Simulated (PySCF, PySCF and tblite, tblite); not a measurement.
# C8H11N: conformers and averaged spectra, part 2 of 3

PySCF and tblite. Atoms count from 0. The steps go on from the part before.

## (8) Single-point energy, conformer 1: PBE0/def2-SVPD in chloroform

Job settings and geometry (Å):

```
{"job": {"xc": "PBE0", "basis": "def2-SVPD", "solvent": "chloroform", "kind": "sp"}, "charge": 0, "multiplicity": 1}
C      2.492907    -0.200724     0.764712
N      2.191612     0.734925    -0.291149
C      1.167738     0.301621    -1.221585
C     -0.202393     0.078368    -0.617349
C     -0.635987    -1.197993    -0.244904
C     -1.870260    -1.383105     0.377551
C     -2.692639    -0.288651     0.636857
C     -2.274615     0.990250     0.268200
C     -1.040604     1.168385    -0.352120
H      3.280078     0.213815     1.412478
H      1.632691    -0.480804     1.408777
H      2.890006    -1.133474     0.328947
H      1.938668     1.639060     0.102033
H      1.094772     1.055479    -2.022757
H      1.512073    -0.631737    -1.699435
H      0.003569    -2.061310    -0.451310
H     -2.192042    -2.388647     0.660019
H     -3.661168    -0.431421     1.122039
H     -2.918082     1.852532     0.460222
H     -0.721470     2.174111    -0.644261
```

The program printed:

```text
coarse grid: 16576 points
cycle   1  E = -365.4488519735  dE =  1.158e+00  |g| = 3.708e-01  |ddm| = 1.620e+01
cycle   2  E = -365.4508593850  dE = -2.007e-03  |g| = 3.836e-01  |ddm| = 4.033e+00
cycle   3  E = -365.4886891976  dE = -3.783e-02  |g| = 4.897e-02  |ddm| = 1.791e+00
cycle   4  E = -365.4890565355  dE = -3.673e-04  |g| = 2.597e-02  |ddm| = 2.584e-01
cycle   5  E = -365.4892033687  dE = -1.468e-04  |g| = 5.374e-03  |ddm| = 1.187e-01
cycle   6  E = -365.4892096406  dE = -6.272e-06  |g| = 1.293e-03  |ddm| = 3.794e-02
final grid: 159752 points
cycle   7  E = -365.5394145578  dE = -5.215e-05  |g| = 8.161e-03  |ddm| = 3.973e-01
cycle   8  E = -365.5394094175  dE =  5.140e-06  |g| = 9.364e-03  |ddm| = 7.431e-02
cycle   9  E = -365.5394327786  dE = -2.336e-05  |g| = 1.315e-03  |ddm| = 3.353e-02
cycle  10  E = -365.5394332326  dE = -4.541e-07  |g| = 2.823e-04  |ddm| = 5.058e-03
cycle  11  E = -365.5394332529  dE = -2.026e-08  |g| = 8.303e-05  |ddm| = 1.067e-03
cycle  12  E = -365.5394332543  dE = -1.389e-09  |g| = 3.680e-05  |ddm| = 4.146e-04
cycle  13  E = -365.5394332546  dE = -3.096e-10  |g| = 4.515e-06  |ddm| = 2.177e-04
converged SCF energy = -365.5394332546
```

Run time: 24 s. Hardware: 1 thread of Arm Neoverse V1, shared host; peak memory 1 GiB.

Key values: HOMO -6.43 eV, LUMO -0.33 eV; dipole 1.03 D.

## (9) Shieldings, conformer 2: WP04/pcSseg-1 in chloroform

Job settings and geometry (Å):

```
{"job": {"xc": "WP04", "basis": "pcSseg-1", "solvent": "chloroform", "kind": "nmr", "pop": false}, "charge": 0, "multiplicity": 1}
C     -3.350309     0.266931     0.099826
N     -2.028029    -0.177908     0.453361
C     -1.122281    -0.289622    -0.662422
C      0.229032    -0.819869    -0.256327
C      1.389671    -0.399168    -0.913116
C      2.635455    -0.917431    -0.563194
C      2.737838    -1.861259     0.457612
C      1.586714    -2.281060     1.123929
C      0.341957    -1.765499     0.769068
H     -3.838860    -0.485189    -0.541939
H     -3.966531     0.373141     1.005368
H     -3.382760     1.233339    -0.450518
H     -1.621861     0.424368     1.165853
H     -1.574516    -0.988103    -1.392594
H     -0.983151     0.665016    -1.219161
H      1.315756     0.348734    -1.708355
H      3.532385    -0.576310    -1.086361
H      3.714136    -2.265146     0.736973
H      1.659212    -3.018323     1.927782
H     -0.566670    -2.080608     1.287051
```

The program printed:

```text
coarse grid: 16576 points
cycle   1  E = -375.0883176968  dE =  1.052e+00  |g| = 7.031e-01  |ddm| = 4.339e+00
cycle   2  E = -375.0388580196  dE =  4.946e-02  |g| = 8.469e-01  |ddm| = 1.702e+00
cycle   3  E = -375.2165595615  dE = -1.777e-01  |g| = 1.073e-01  |ddm| = 9.787e-01
cycle   4  E = -375.2186508470  dE = -2.091e-03  |g| = 3.769e-02  |ddm| = 1.162e-01
cycle   5  E = -375.2189503499  dE = -2.995e-04  |g| = 8.088e-03  |ddm| = 4.144e-02
cycle   6  E = -375.2189581621  dE = -7.812e-06  |g| = 5.680e-03  |ddm| = 1.147e-02
cycle   7  E = -375.2189672318  dE = -9.070e-06  |g| = 5.203e-04  |ddm| = 5.251e-03
final grid: 159752 points
cycle   8  E = -375.2970689229  dE = -6.812e-05  |g| = 8.734e-03  |ddm| = 6.626e-02
cycle   9  E = -375.2970631587  dE =  5.764e-06  |g| = 1.003e-02  |ddm| = 1.900e-02
cycle  10  E = -375.2970891373  dE = -2.598e-05  |g| = 9.299e-04  |ddm| = 1.012e-02
cycle  11  E = -375.2970893133  dE = -1.760e-07  |g| = 3.451e-04  |ddm| = 1.140e-03
cycle  12  E = -375.2970893400  dE = -2.666e-08  |g| = 1.126e-04  |ddm| = 3.682e-04
cycle  13  E = -375.2970893431  dE = -3.118e-09  |g| = 4.198e-05  |ddm| = 1.306e-04
cycle  14  E = -375.2970893435  dE = -4.243e-10  |g| = 7.097e-06  |ddm| = 4.048e-05
converged SCF energy = -375.2970893435

GIAO shielding tensors (ppm)
atom      isotropic    diamagn.    paramagn.     s11        s22        s33       span
  0 C      133.483     240.797    -107.314    107.854    122.214    170.380     62.527
  1 N      205.565     324.794    -119.228    164.160    209.251    243.285     79.126
  2 C      114.175     250.224    -136.049     88.471    111.431    142.625     54.154
  3 C       24.058     260.656    -236.599    -74.810     -8.169    155.153    229.963
  4 C       39.978     253.373    -213.395    -65.307     32.699    152.541    217.847
  5 C       39.509     254.466    -214.957    -71.202     27.377    162.352    233.555
  6 C       40.453     253.971    -213.518    -68.503     27.277    162.584    231.087
  7 C       39.065     254.548    -215.483    -72.096     26.621    162.672    234.768
  8 C       39.169     251.180    -212.011    -70.186     22.763    164.930    235.116
  9 H       29.137      26.892       2.244     25.404     27.143     34.863      9.459
 10 H       28.844      26.220       2.624     24.571     26.767     35.194     10.623
 11 H       29.102      28.097       1.005     24.873     26.951     35.482     10.610
 12 H       31.194      37.590      -6.396     23.366     32.335     37.882     14.516
 13 H       27.937      31.471      -3.534     24.870     27.943     30.998      6.129
 14 H       28.024      34.842      -6.818     23.047     27.928     33.096     10.048
 15 H       24.454      34.495     -10.041     20.767     23.702     28.894      8.127
 16 H       24.382      29.956      -5.574     21.062     24.821     27.264      6.202
 17 H       24.419      28.133      -3.714     21.172     25.015     27.070      5.898
 18 H       24.323      29.317      -4.994     20.925     24.593     27.451      6.526
 19 H       23.789      33.968     -10.179     19.162     22.185     30.020     10.858
```

Run time: 33 s. Hardware: 1 thread of Arm Neoverse V1, shared host; peak memory 1.2 GiB.

This run: HOMO -7.53 eV, LUMO -2.23 eV; dipole 1.32 D.

## (10) Single-point energy, conformer 2: PBE0/def2-SVPD in chloroform

The job, as its differences from that of step 9:

```diff
@@ -1,2 +1,2 @@
-{"job": {"xc": "WP04", "basis": "pcSseg-1", "solvent": "chloroform", "kind": "nmr", "pop": false}, "charge": 0, "multiplicity": 1}
+{"job": {"xc": "PBE0", "basis": "def2-SVPD", "solvent": "chloroform", "kind": "sp"}, "charge": 0, "multiplicity": 1}
 C     -3.350309     0.266931     0.099826
```

The program printed:

```text
coarse grid: 16576 points
cycle   1  E = -365.4496994679  dE =  1.175e+00  |g| = 3.718e-01  |ddm| = 1.785e+01
cycle   2  E = -365.4511673480  dE = -1.468e-03  |g| = 3.874e-01  |ddm| = 4.126e+00
cycle   3  E = -365.4896042472  dE = -3.844e-02  |g| = 4.944e-02  |ddm| = 1.578e+00
cycle   4  E = -365.4899628392  dE = -3.586e-04  |g| = 2.729e-02  |ddm| = 1.916e-01
cycle   5  E = -365.4901297398  dE = -1.669e-04  |g| = 5.098e-03  |ddm| = 1.275e-01
cycle   6  E = -365.4901351616  dE = -5.422e-06  |g| = 2.161e-03  |ddm| = 2.549e-02
final grid: 159752 points
cycle   7  E = -365.5400458986  dE = -4.463e-05  |g| = 8.549e-03  |ddm| = 3.887e-01
cycle   8  E = -365.5400367982  dE =  9.100e-06  |g| = 1.042e-02  |ddm| = 9.423e-02
cycle   9  E = -365.5400655584  dE = -2.876e-05  |g| = 1.504e-03  |ddm| = 3.988e-02
cycle  10  E = -365.5400661685  dE = -6.101e-07  |g| = 2.338e-04  |ddm| = 5.132e-03
cycle  11  E = -365.5400661807  dE = -1.223e-08  |g| = 1.012e-04  |ddm| = 1.362e-03
cycle  12  E = -365.5400661830  dE = -2.252e-09  |g| = 3.019e-05  |ddm| = 4.261e-04
cycle  13  E = -365.5400661832  dE = -2.160e-10  |g| = 5.026e-06  |ddm| = 1.472e-04
converged SCF energy = -365.5400661832
```

It took 23 s on 1 thread of Arm Neoverse V1, shared host; peak memory 1 GiB.

Key values: HOMO -6.43 eV, LUMO -0.25 eV; dipole 1.26 D.

## (11) Shieldings, conformer 3: WP04/pcSseg-1 in chloroform

Job settings and geometry (Å):

```
{"job": {"xc": "WP04", "basis": "pcSseg-1", "solvent": "chloroform", "kind": "nmr", "pop": false}, "charge": 0, "multiplicity": 1}
C     -2.608738     0.583930     0.241059
N     -2.079708    -0.588762    -0.411187
C     -1.014133    -1.241528     0.309382
C      0.290238    -0.479335     0.246925
C      1.189062    -0.508290     1.316696
C      2.412291     0.156282     1.239174
C      2.747357     0.869926     0.089808
C      1.851219     0.913249    -0.978816
C      0.632870     0.242859    -0.900870
H     -2.986625     0.402322     1.271379
H     -1.825746     1.354876     0.314694
H     -3.431033     1.007703    -0.354667
H     -2.820145    -1.250436    -0.620589
H     -1.258331    -1.430213     1.379586
H     -0.855433    -2.234589    -0.147456
H      0.924930    -1.057378     2.225590
H      3.103865     0.123201     2.085171
H      3.702915     1.396647     0.029079
H      2.104636     1.475679    -1.881314
H     -0.084641     0.274536    -1.724434
```

The program printed:

```text
coarse grid: 16576 points
cycle   1  E = -375.0853258664  dE =  1.050e+00  |g| = 7.064e-01  |ddm| = 4.342e+00
cycle   2  E = -375.0312117698  dE =  5.411e-02  |g| = 8.604e-01  |ddm| = 1.727e+00
cycle   3  E = -375.2147958138  dE = -1.836e-01  |g| = 1.069e-01  |ddm| = 1.008e+00
cycle   4  E = -375.2168489224  dE = -2.053e-03  |g| = 3.996e-02  |ddm| = 1.219e-01
cycle   5  E = -375.2171843200  dE = -3.354e-04  |g| = 9.772e-03  |ddm| = 4.352e-02
cycle   6  E = -375.2171977984  dE = -1.348e-05  |g| = 6.483e-03  |ddm| = 1.367e-02
cycle   7  E = -375.2172095249  dE = -1.173e-05  |g| = 6.181e-04  |ddm| = 6.299e-03
cycle   8  E = -375.2172096043  dE = -7.932e-08  |g| = 2.642e-04  |ddm| = 6.741e-04
final grid: 159752 points
cycle   9  E = -375.2963704980  dE = -6.977e-05  |g| = 8.672e-03  |ddm| = 6.341e-02
cycle  10  E = -375.2963643578  dE =  6.140e-06  |g| = 1.008e-02  |ddm| = 1.921e-02
cycle  11  E = -375.2963905039  dE = -2.615e-05  |g| = 8.871e-04  |ddm| = 1.037e-02
cycle  12  E = -375.2963906524  dE = -1.485e-07  |g| = 3.269e-04  |ddm| = 1.093e-03
cycle  13  E = -375.2963906743  dE = -2.189e-08  |g| = 6.988e-05  |ddm| = 3.332e-04
cycle  14  E = -375.2963906750  dE = -7.043e-10  |g| = 4.495e-05  |ddm| = 9.673e-05
cycle  15  E = -375.2963906755  dE = -5.548e-10  |g| = 6.984e-06  |ddm| = 4.313e-05
converged SCF energy = -375.2963906755

GIAO shielding tensors (ppm)
atom      isotropic    diamagn.    paramagn.     s11        s22        s33       span
  0 C      135.662     245.658    -109.996    107.659    130.137    169.190     61.531
  1 N      210.696     321.957    -111.260    176.806    206.290    248.993     72.188
  2 C      115.170     247.538    -132.368     90.215    115.411    139.883     49.668
  3 C       24.256     261.694    -237.438    -76.208     -5.557    154.533    230.741
  4 C       39.411     252.231    -212.820    -68.267     33.417    153.083    221.350
  5 C       39.406     254.392    -214.986    -71.539     27.636    162.121    233.660
  6 C       40.630     254.176    -213.546    -67.904     27.528    162.265    230.168
  7 C       39.106     254.988    -215.881    -72.013     26.851    162.480    234.493
  8 C       39.526     253.059    -213.533    -70.186     21.583    167.181    237.368
  9 H       29.518      28.598       0.920     25.932     26.659     35.962     10.030
 10 H       29.522      32.621      -3.099     25.039     30.540     32.988      7.949
 11 H       29.185      27.572       1.613     25.088     26.792     35.675     10.587
 12 H       30.562      30.071       0.490     22.225     28.770     40.690     18.465
 13 H       28.104      32.093      -3.988     22.412     28.933     32.969     10.557
 14 H       27.591      30.056      -2.465     23.774     27.198     31.802      8.028
 15 H       24.467      33.217      -8.750     20.893     23.598     28.910      8.017
 16 H       24.370      29.239      -4.869     21.045     24.810     27.254      6.209
 17 H       24.420      28.852      -4.432     21.163     25.050     27.046      5.884
 18 H       24.299      30.769      -6.470     20.878     24.611     27.407      6.528
 19 H       23.732      34.558     -10.827     19.541     21.893     29.761     10.219
```

Wall time 33 s (1 thread of Arm Neoverse V1, shared host); peak memory 1.3 GiB.

Key values: HOMO -7.56 eV, LUMO -2.20 eV; dipole 1.53 D.

## (12) Single-point energy, conformer 3: PBE0/def2-SVPD in chloroform

The job, as its differences from that of step 11:

```diff
@@ -1,2 +1,2 @@
-{"job": {"xc": "WP04", "basis": "pcSseg-1", "solvent": "chloroform", "kind": "nmr", "pop": false}, "charge": 0, "multiplicity": 1}
+{"job": {"xc": "PBE0", "basis": "def2-SVPD", "solvent": "chloroform", "kind": "sp"}, "charge": 0, "multiplicity": 1}
 C     -2.608738     0.583930     0.241059
```

The program printed:

```text
coarse grid: 16576 points
cycle   1  E = -365.4483739159  dE =  1.173e+00  |g| = 3.751e-01  |ddm| = 1.854e+01
cycle   2  E = -365.4484166210  dE = -4.271e-05  |g| = 3.975e-01  |ddm| = 3.774e+00
cycle   3  E = -365.4890968198  dE = -4.068e-02  |g| = 4.891e-02  |ddm| = 1.665e+00
cycle   4  E = -365.4894460862  dE = -3.493e-04  |g| = 2.728e-02  |ddm| = 2.063e-01
cycle   5  E = -365.4896111174  dE = -1.650e-04  |g| = 5.214e-03  |ddm| = 1.115e-01
cycle   6  E = -365.4896168312  dE = -5.714e-06  |g| = 1.969e-03  |ddm| = 2.781e-02
final grid: 159752 points
cycle   7  E = -365.5401252073  dE = -4.450e-05  |g| = 8.291e-03  |ddm| = 4.280e-01
cycle   8  E = -365.5401185574  dE =  6.650e-06  |g| = 9.836e-03  |ddm| = 1.001e-01
cycle   9  E = -365.5401437151  dE = -2.516e-05  |g| = 1.218e-03  |ddm| = 4.012e-02
cycle  10  E = -365.5401441005  dE = -3.855e-07  |g| = 2.612e-04  |ddm| = 4.288e-03
cycle  11  E = -365.5401441178  dE = -1.725e-08  |g| = 8.935e-05  |ddm| = 1.454e-03
cycle  12  E = -365.5401441195  dE = -1.717e-09  |g| = 3.408e-05  |ddm| = 4.160e-04
cycle  13  E = -365.5401441198  dE = -2.703e-10  |g| = 5.049e-06  |ddm| = 1.388e-04
converged SCF energy = -365.5401441198
```

Wall time 24 s (1 thread of Arm Neoverse V1, shared host); peak memory 1.1 GiB.

In short: HOMO -6.48 eV, LUMO -0.23 eV; dipole 1.53 D.

## (13) Couplings, conformer 1: B3LYP/pcSseg-1+pcJ-1

Job settings and geometry (Å):

```
{"job": {"xc": "B3LYP", "basis": {"default": "pcSseg-1", "H": "pcJ-1"}, "nuclei": ["H", "F", "P", "Si", "B"], "kind": "j"}, "charge": 0, "multiplicity": 1}
C      2.492907    -0.200724     0.764712
N      2.191612     0.734925    -0.291149
C      1.167738     0.301621    -1.221585
C     -0.202393     0.078368    -0.617349
C     -0.635987    -1.197993    -0.244904
C     -1.870260    -1.383105     0.377551
C     -2.692639    -0.288651     0.636857
C     -2.274615     0.990250     0.268200
C     -1.040604     1.168385    -0.352120
H      3.280078     0.213815     1.412478
H      1.632691    -0.480804     1.408777
H      2.890006    -1.133474     0.328947
H      1.938668     1.639060     0.102033
H      1.094772     1.055479    -2.022757
H      1.512073    -0.631737    -1.699435
H      0.003569    -2.061310    -0.451310
H     -2.192042    -2.388647     0.660019
H     -3.661168    -0.431421     1.122039
H     -2.918082     1.852532     0.460222
H     -0.721470     2.174111    -0.644261
```

The program printed:

```text
coarse grid: 16576 points
cycle   1  E = -366.0624975508  dE =  1.157e+00  |g| = 4.762e-01  |ddm| = 3.940e+00
cycle   2  E = -366.0482992242  dE =  1.420e-02  |g| = 5.504e-01  |ddm| = 1.065e+00
cycle   3  E = -366.1243631625  dE = -7.606e-02  |g| = 6.254e-02  |ddm| = 5.811e-01
cycle   4  E = -366.1249329918  dE = -5.698e-04  |g| = 3.189e-02  |ddm| = 8.468e-02
cycle   5  E = -366.1251433589  dE = -2.104e-04  |g| = 7.155e-03  |ddm| = 3.446e-02
cycle   6  E = -366.1251537318  dE = -1.037e-05  |g| = 1.560e-03  |ddm| = 8.344e-03
cycle   7  E = -366.1251542824  dE = -5.507e-07  |g| = 5.011e-04  |ddm| = 1.725e-03
final grid: 159752 points
cycle   8  E = -366.1958611890  dE = -5.301e-05  |g| = 6.647e-03  |ddm| = 5.305e-02
cycle   9  E = -366.1958568283  dE =  4.361e-06  |g| = 7.802e-03  |ddm| = 1.412e-02
cycle  10  E = -366.1958725877  dE = -1.576e-05  |g| = 9.621e-04  |ddm| = 7.942e-03
cycle  11  E = -366.1958728034  dE = -2.157e-07  |g| = 3.662e-04  |ddm| = 1.233e-03
cycle  12  E = -366.1958728398  dE = -3.639e-08  |g| = 8.621e-05  |ddm| = 4.100e-04
cycle  13  E = -366.1958728414  dE = -1.558e-09  |g| = 3.439e-05  |ddm| = 1.062e-04
cycle  14  E = -366.1958728416  dE = -2.558e-10  |g| = 4.931e-06  |ddm| = 3.466e-05
converged SCF energy = -366.1958728416

Indirect spin-spin couplings (Hz)
  i      j    bonds     total        FC       PSO       DSO        SD
  9 H   10 H    2    -11.496   -11.333     2.116    -2.278         -
  9 H   11 H    2    -15.905   -15.711     2.135    -2.329         -
  9 H   12 H    3      3.517     3.616     0.347    -0.445         -
  9 H   13 H    4      0.486     0.718     1.560    -1.792         -
  9 H   15 H    6      0.151     0.265     0.648    -0.761         -
  9 H   18 H    7     -0.151    -0.033     0.528    -0.645         -
 10 H   11 H    2    -11.146   -11.024     1.930    -2.052         -
 10 H   12 H    3      1.122     1.316     0.673    -0.868         -
 10 H   13 H    4     -0.885    -0.594     1.473    -1.764         -
 10 H   14 H    4      0.593     0.722     0.398    -0.527         -
 10 H   15 H    6      0.511     0.323    -0.994     1.183         -
 11 H   12 H    3     16.085    16.547     3.087    -3.549         -
 11 H   13 H    4     -0.200     0.048     1.300    -1.547         -
 11 H   15 H    6      0.218     0.016    -1.065     1.267         -
 11 H   19 H    6     -0.159     0.001     0.862    -1.022         -
 12 H   13 H    3      3.000     3.025     0.254    -0.280         -
 12 H   14 H    3     15.435    15.855     3.035    -3.455         -
 12 H   15 H    5     -0.187     0.020     1.030    -1.237         -
 12 H   16 H    6     -0.210    -0.033     0.756    -0.933         -
 12 H   19 H    5      0.316     0.027    -1.555     1.844         -
 13 H   14 H    2    -15.856   -15.798     1.619    -1.677         -
 13 H   15 H    4     -0.424    -0.247     1.037    -1.215         -
 13 H   16 H    5      0.262     0.460     1.009    -1.207         -
 13 H   17 H    6     -0.559    -0.369     0.874    -1.065         -
 13 H   19 H    4     -0.398    -0.629    -1.292     1.524         -
 14 H   17 H    6     -0.295    -0.103     0.880    -1.071         -
 14 H   18 H    5      0.224     0.429     1.050    -1.256         -
 14 H   19 H    4     -0.222    -0.015     1.230    -1.436         -
 15 H   16 H    3      8.340     8.546     0.034    -0.240         -
 15 H   17 H    4      0.807     1.116     1.441    -1.750         -
 15 H   18 H    5      0.367     0.687     1.457    -1.776         -
 15 H   19 H    4      1.430     1.754     1.520    -1.844         -
 16 H   17 H    3      8.318     8.556     0.178    -0.416         -
 16 H   18 H    4      0.863     1.185     1.495    -1.817         -
 16 H   19 H    5      0.383     0.703     1.460    -1.780         -
 17 H   18 H    3      8.225     8.458     0.182    -0.416         -
 17 H   19 H    4      0.771     1.082     1.445    -1.756         -
 18 H   19 H    3      8.487     8.705     0.036    -0.254         -
```

Wall time 58 s (1 thread of Arm Neoverse V1, shared host); peak memory 1.2 GiB.

This run: HOMO -6.06 eV, LUMO -0.45 eV; dipole 0.92 D.

(Continued in part 3 of 3.)
